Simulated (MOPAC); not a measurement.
# C3H5ClSi (SMILES CC#C[SiH2]Cl): a chain of runs

Aim: a geometry optimisation (singlet C3H5ClSi, PM7), then the harmonic vibrations (singlet C3H5ClSi, PM7), then the charge distribution (singlet C3H5ClSi, PM7), then the vertical excitations (singlet C3H5ClSi, INDO/S(14 orbitals)), then a single-point energy (triplet C3H5ClSi, PM7), then a geometry optimisation (triplet C3H5ClSi, PM7) of C3H5ClSi. 

The results are computed with MOPAC 23.2.5.

3 further runs of the same task are left out: 1 that didn't finish, 2 set aside as unsound or not needed.

## Step 1: The molecule

C3H5ClSi: 10 atoms, total charge 0, spin state singlet. SMILES: `CC#C[SiH2]Cl`. All atoms were displaced at random from a relaxed shape. The run starts from this shape.

Bond lengths: C1–C2 1.511 Å, C2–C3 1.177 Å, C3–Si4 1.876 Å, Si4–Cl5 1.972 Å, C1–H6 1.009 Å, C1–H7 1.099 Å, C1–H8 1.120 Å, Si4–H9 1.335 Å, Si4–H10 1.567 Å. Some angles: C1–C2–C3 175.0°, C2–C3–Si4 172.2°, C3–Si4–Cl5 105.7°, C2–C1–H6 112.5°, C2–C1–H7 109.4°, C2–C1–H8 108.6°, C3–Si4–H9 116.1°, C3–Si4–H10 99.8°, Cl5–Si4–H9 120.4°, Cl5–Si4–H10 103.6°.

## Step 2: A geometry optimisation at PM7 (COSMO acetonitrile) (run 1)

File c3h5clsi.mop:

```
PM7 GNORM=0.01 CYCLES=300 EPS=35.7 PRECISE THREADS=1 AUX(PRECISION=6)
C3H5ClSi

C     -0.766374 1    -2.163541 1     0.057446 1
C     -0.271108 1    -0.736147 1     0.053240 1
C      0.207842 1     0.338705 1     0.024758 1
Si     0.758916 1     2.130918 1     0.099003 1
Cl    -0.148153 1     3.032493 1    -1.402683 1
H     -0.199820 1    -2.770864 1    -0.514977 1
H     -1.798425 1    -2.192347 1    -0.317796 1
H     -0.849027 1    -2.509255 1     1.119450 1
H      0.778207 1     2.689820 1     1.310856 1
H      2.235835 1     1.977254 1    -0.400735 1
```

The run is started by

```
mopac c3h5clsi.mop
```

c3h5clsi.out:

```text
MOPAC v23.2.5
PM7 CALCULATION RESULTS
[...]
 *  GNORM      - EXIT WHEN GRADIENT NORM DROPS BELOW 0.010
[...]
           Empirical Formula: C3 H5 Si Cl  =    10 atoms
      MOLECULAR POINT GROUP   :   C1
[...]
 CYCLE:     1 TIME:   0.020 TIME LEFT:  2.00D  GRAD.:   307.859 HEAT:  14.20875
[...]
 CYCLE:    41 TIME:   0.012 TIME LEFT:  2.00D  GRAD.:     0.152 HEAT: -11.24491
[...]
     SCF FIELD WAS ACHIEVED
[...]
          FINAL HEAT OF FORMATION =        -11.24491 KCAL/MOL =     -47.04871 KJ/MOL
          VAN DER WAALS AREA      =        145.62 SQUARE ANGSTROMS
          DIELECTRIC ENERGY       =         -0.27420 EV
          COSMO AREA              =        145.62 SQUARE ANGSTROMS
          COSMO VOLUME            =        132.42 CUBIC ANGSTROMS
          GRADIENT NORM           =          0.15214          =       0.04811 PER ATOM
          IONIZATION POTENTIAL    =         10.534310 EV
          HOMO LUMO ENERGIES (EV) =        -10.534 -0.708
          NO. OF FILLED LEVELS    =         14
          MOLECULAR WEIGHT        =        104.6110         POINT GROUP:  C1
[...]
                             CARTESIAN COORDINATES
   1    C       -0.782251202    -2.099107467     0.072722370
   2    C       -0.256268911    -0.784101580     0.072058057
   3    C        0.222928492     0.417095857     0.071069385
   4   Si        0.819662907     2.002757707     0.043199472
   5   Cl       -0.190259303     3.076977292    -1.409994529
   6    H       -0.156680163    -2.811999496    -0.504978487
   7    H       -1.800711528    -2.152101785    -0.368453564
   8    H       -0.868958095    -2.523528521     1.095753596
   9    H        0.628301414     2.700589187     1.314818077
  10    H        2.245380220     2.066848377    -0.279971532
           Empirical Formula: C3 H5 Si Cl  =    10 atoms
[...]
              NET ATOMIC CHARGES AND DIPOLE CONTRIBUTIONS
  ATOM NO.   TYPE          CHARGE      No. of ELECS.   s-Pop       p-Pop       d-Pop
    1          C          -0.462680        4.4627     1.03822     3.42446
    2          C           0.131948        3.8681     1.14298     2.72507
    3          C          -0.382574        4.3826     1.13978     3.24279
    4         Si           0.259081        3.7409     0.90139     2.67074     0.16879
    5         Cl          -0.349266        7.3493     1.98179     5.36512     0.00235
    6          H           0.200312        0.7997     0.79969
    7          H           0.203089        0.7969     0.79691
    8          H           0.201199        0.7988     0.79880
    9          H           0.099484        0.9005     0.90052
   10          H           0.099407        0.9006     0.90059
 DIPOLE           X         Y         Z       TOTAL
 POINT-CHG.     1.131    -4.234     2.881     5.245
 HYBRID        -0.804    -0.487    -0.618     1.125
 SUM            0.326    -4.722     2.263     5.246
[...]
 * JOB ENDED NORMALLY *
[...]
```

Wall time 0.52 s (1 thread of Arm Neoverse N1, shared host).

Step by step:

```csv
step,energy from the first frame kept (eV),largest force (eV/Å)
0,0.0000,7.2662
2,-1.0187,1.6467
4,-1.0484,1.3442
6,-1.0825,1.0309
8,-1.0910,0.4938
10,-1.0973,0.1291
12,-1.1004,0.0938
14,-1.1020,0.0841
16,-1.1028,0.0241
18,-1.1029,0.0176
20,-1.1033,0.0287
22,-1.1039,0.0276
24,-1.1038,0.0143
26,-1.1039,0.0081
28,-1.1039,0.0059
30,-1.1039,0.0076
32,-1.1039,0.0048
34,-1.1039,0.0047
36,-1.1039,0.0060
38,-1.1038,0.0030
40,-1.1038,0.0031
```

After the run. Bond lengths: C1–C2 1.416 Å, C2–C3 1.293 Å, C3–Si4 1.694 Å, Si4–Cl5 2.070 Å, C1–H6 1.111 Å, C1–H7 1.111 Å, C1–H8 1.111 Å, Si4–H9 1.463 Å, Si4–H10 1.463 Å. Some angles: C1–C2–C3 179.9°, C2–C3–Si4 178.6°, C3–Si4–Cl5 109.0°, C2–C1–H6 112.7°, C2–C1–H7 112.6°, C2–C1–H8 112.6°, C3–Si4–H9 112.7°, C3–Si4–H10 112.8°, Cl5–Si4–H9 107.4°, Cl5–Si4–H10 107.3°.

## Step 3: The harmonic vibrations at PM7 (COSMO acetonitrile) (run 2)

File input.mop:

```
PM7 EPS=35.7 SINGLET FORCE THERMO(100,1000,300) LET AUX(PRECISION=9) THREADS=1
C3H5ClSi frequencies

C     -0.782251 1    -2.099107 1     0.072722 1
C     -0.256269 1    -0.784102 1     0.072058 1
C      0.222928 1     0.417096 1     0.071069 1
Si     0.819663 1     2.002758 1     0.043199 1
Cl    -0.190259 1     3.076977 1    -1.409995 1
H     -0.156680 1    -2.811999 1    -0.504978 1
H     -1.800712 1    -2.152102 1    -0.368454 1
H     -0.868958 1    -2.523529 1     1.095754 1
H      0.628301 1     2.700589 1     1.314818 1
H      2.245380 1     2.066848 1    -0.279972 1
```

The run is started by

```
mopac input.mop
```

input.out:

```text
MOPAC v23.2.5
PM7 CALCULATION RESULTS
[...]
           Empirical Formula: C3 H5 Si Cl  =    10 atoms
      MOLECULAR POINT GROUP   :   C1
[...]
 DIPOLE           X         Y         Z       TOTAL
 POINT-CHG.    -3.524    -3.386     1.915     5.249
 HYBRID        -0.748     0.731    -0.407     1.122
 SUM           -4.272    -2.656     1.508     5.252
          GRADIENT NORM =   0.32219
[...]
          ZERO POINT ENERGY      39.071 KCAL/MOL
[...]
 FREQUENCY            56.76         C  1 -- H  8         +32.6% (893.2%)      0.2%
[...]
 FREQUENCY            76.35         C  1 -- C  2         +25.4% (669.0%)      0.0%
[...]
 FREQUENCY          2534.98         C  2 -- C  3         +59.6% ( 96.4%)    100.0%
[...]
 FREQUENCY          2623.63         C  1 -- H  7         +59.6% ( 79.6%)     99.2%
[...]
 FREQUENCY          2625.31         C  1 -- H  6         +62.7% ( 81.6%)     99.5%
[...]
 FREQUENCY          2764.16         C  1 -- H  8         +31.1% ( 53.7%)     95.9%
[...]
   TEMP. (K)   PARTITION FUNCTION   H.O.F.    ENTHALPY  HEAT CAPACITY ENTROPY
                                   KCAL/MOL   CAL/MOLE    CAL/K/MOL  CAL/K/MOL
 298.00  VIB.     0.7168D+02                  2730.9193    17.6850    17.6540
         ROT.     0.2584D+06                   888.2803     2.9808    27.7457
         INT.     0.1852D+08                  3619.1996    20.6658    45.3997
         TRA.     0.1034D+28                  1480.4672     4.9680    39.8501
         TOT.                      -11.238    5099.6667    25.6338    85.2499
 100.00  VIB.     0.3129D+01                   322.3489     6.4048     5.4902
         ROT.     0.5023D+05                   298.0806     2.9808    24.4909
[...]
           FORCE CONSTANT IN CARTESIAN COORDINATES (Millidynes/A)
    ATOM   CHEMICAL       X               Y               Z
   NUMBER   SYMBOL  FORCE CONSTANT  FORCE CONSTANT  FORCE CONSTANT
      1       C        9.028599        5.611092        5.607011
      2       C       27.832808        1.468204        1.445054
      3       C       23.426373        0.812077        0.809595
      4      Si        4.864102        3.882289        4.323797
      5      Cl        0.395356        1.888407        0.700752
      6       H        1.279079        1.559489        2.304360
      7       H        1.267584        3.336879        0.518846
      8       H        1.268079        0.899342        2.973386
      9       H        0.707602        0.257006        2.564169
     10       H        0.729098        1.913194        0.893437
[...]
 * JOB ENDED NORMALLY *
[...]
```

Run time: 0.74 s. Hardware: 1 thread of Arm Neoverse N1, shared host.

## Step 4: The charge distribution at PM7 (COSMO acetonitrile) (run 3)

File calc.mop:

```
PM7 EPS=35.7 BONDS CHARGE=0 VECTORS DENSITY 1SCF SINGLET AUX(PRECISION=6) T=10M THREADS=1
C3H5ClSi properties

C     -0.782251 +1    -2.099107 +1     0.072722 +1
C     -0.256269 +1    -0.784102 +1     0.072058 +1
C      0.222928 +1     0.417096 +1     0.071069 +1
Si     0.819663 +1     2.002758 +1     0.043199 +1
Cl    -0.190259 +1     3.076977 +1    -1.409995 +1
H     -0.156680 +1    -2.811999 +1    -0.504978 +1
H     -1.800712 +1    -2.152102 +1    -0.368454 +1
H     -0.868958 +1    -2.523529 +1     1.095754 +1
H      0.628301 +1     2.700589 +1     1.314818 +1
H      2.245380 +1     2.066848 +1    -0.279972 +1
```

The run is started by

```
mopac calc.mop
```

calc.out:

```text
MOPAC v23.2.5
PM7 CALCULATION RESULTS
[...]
           Empirical Formula: C3 H5 Si Cl  =    10 atoms
      MOLECULAR POINT GROUP   :   C1
[...]
     SCF FIELD WAS ACHIEVED
[...]
          FINAL HEAT OF FORMATION =        -11.24491 KCAL/MOL =     -47.04871 KJ/MOL
          VAN DER WAALS AREA      =        145.62 SQUARE ANGSTROMS
          DIELECTRIC ENERGY       =         -0.27414 EV
          COSMO AREA              =        145.62 SQUARE ANGSTROMS
          COSMO VOLUME            =        132.42 CUBIC ANGSTROMS
          IONIZATION POTENTIAL    =         10.534320 EV
          HOMO LUMO ENERGIES (EV) =        -10.534 -0.708
          NO. OF FILLED LEVELS    =         14
          MOLECULAR WEIGHT        =        104.6110         POINT GROUP:  C1
[...]
                             CARTESIAN COORDINATES
   1    C       -0.782251000    -2.099107000     0.072722000
   2    C       -0.256269000    -0.784102000     0.072058000
   3    C        0.222928000     0.417096000     0.071069000
   4   Si        0.819663000     2.002758000     0.043199000
   5   Cl       -0.190259000     3.076977000    -1.409995000
   6    H       -0.156680000    -2.811999000    -0.504978000
   7    H       -1.800712000    -2.152102000    -0.368454000
   8    H       -0.868958000    -2.523529000     1.095754000
   9    H        0.628301000     2.700589000     1.314818000
  10    H        2.245380000     2.066848000    -0.279972000
           Empirical Formula: C3 H5 Si Cl  =    10 atoms
[...]
              NET ATOMIC CHARGES AND DIPOLE CONTRIBUTIONS
  ATOM NO.   TYPE          CHARGE      No. of ELECS.   s-Pop       p-Pop       d-Pop
    1          C          -0.462633        4.4626     1.03822     3.42441
    2          C           0.131899        3.8681     1.14297     2.72514
    3          C          -0.382531        4.3825     1.13980     3.24274
    4         Si           0.259073        3.7409     0.90139     2.67075     0.16879
    5         Cl          -0.349234        7.3492     1.98179     5.36509     0.00235
    6          H           0.200294        0.7997     0.79971
    7          H           0.203068        0.7969     0.79693
    8          H           0.201177        0.7988     0.79882
    9          H           0.099481        0.9005     0.90052
   10          H           0.099405        0.9006     0.90060
 DIPOLE           X         Y         Z       TOTAL
 POINT-CHG.     1.131    -4.234     2.881     5.244
 HYBRID        -0.804    -0.487    -0.618     1.125
 SUM            0.327    -4.721     2.263     5.245
[...]
 * JOB ENDED NORMALLY *
[...]
```

It took 0.04 s on 1 thread of Arm Neoverse N1, shared host.

Atomic charges (e):

```csv
atom,program's own
C1,-0.463
C2,+0.132
C3,-0.383
Si4,+0.259
Cl5,-0.349
H6,+0.200
H7,+0.203
H8,+0.201
H9,+0.099
H10,+0.099
```

(Part 1 of 2 ends here.)
